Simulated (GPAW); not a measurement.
Crystal: MoSe.

```
Mo Se
1.0
     3.50023    0.00000    0.00000
     0.00000    3.50023    0.00000
     0.00000    0.00000    3.50023
Mo Se
1 1
Cartesian
  0.0000 0.0000 0.0000
  1.7501 1.7501 1.7501
```

The cell was built by a generator and needn't be a form met in nature.

Program: GPAW 26.7.0. Alike in all runs: task single point; level LDA+U; potentials or basis the program's PAW data sets (release 1.2.1) made for this functional, pw; no spin polarisation; cell as given; k mesh 8 × 8 × 8; cutoff (eV) 600; smearing fermi-dirac 0.05 eV.

Order these runs on this cell by their pressure, lowest first.
A. U Mo d U = 1 eV
B. U Mo d U = 8 eV
C. U Mo d U = 5 eV
D. U Mo d U = 6 eV

A (-31.9 GPa), C (-12.5 GPa), D (-10.3 GPa), B (-6.3 GPa).

Caveats: the pressure on the cell as given is tens of GPa (some runs); U without spin polarisation on a metal has little footing (some runs).

Runs at the PBE level aren't shown here.

Timing: 4 timed runs behind this (LDA+U single point; inputs of 2 atoms) took 15 to 24 s of wall time each, on one thread of Arm Neoverse V1. The hosts were shared with other jobs, which can slow a run.
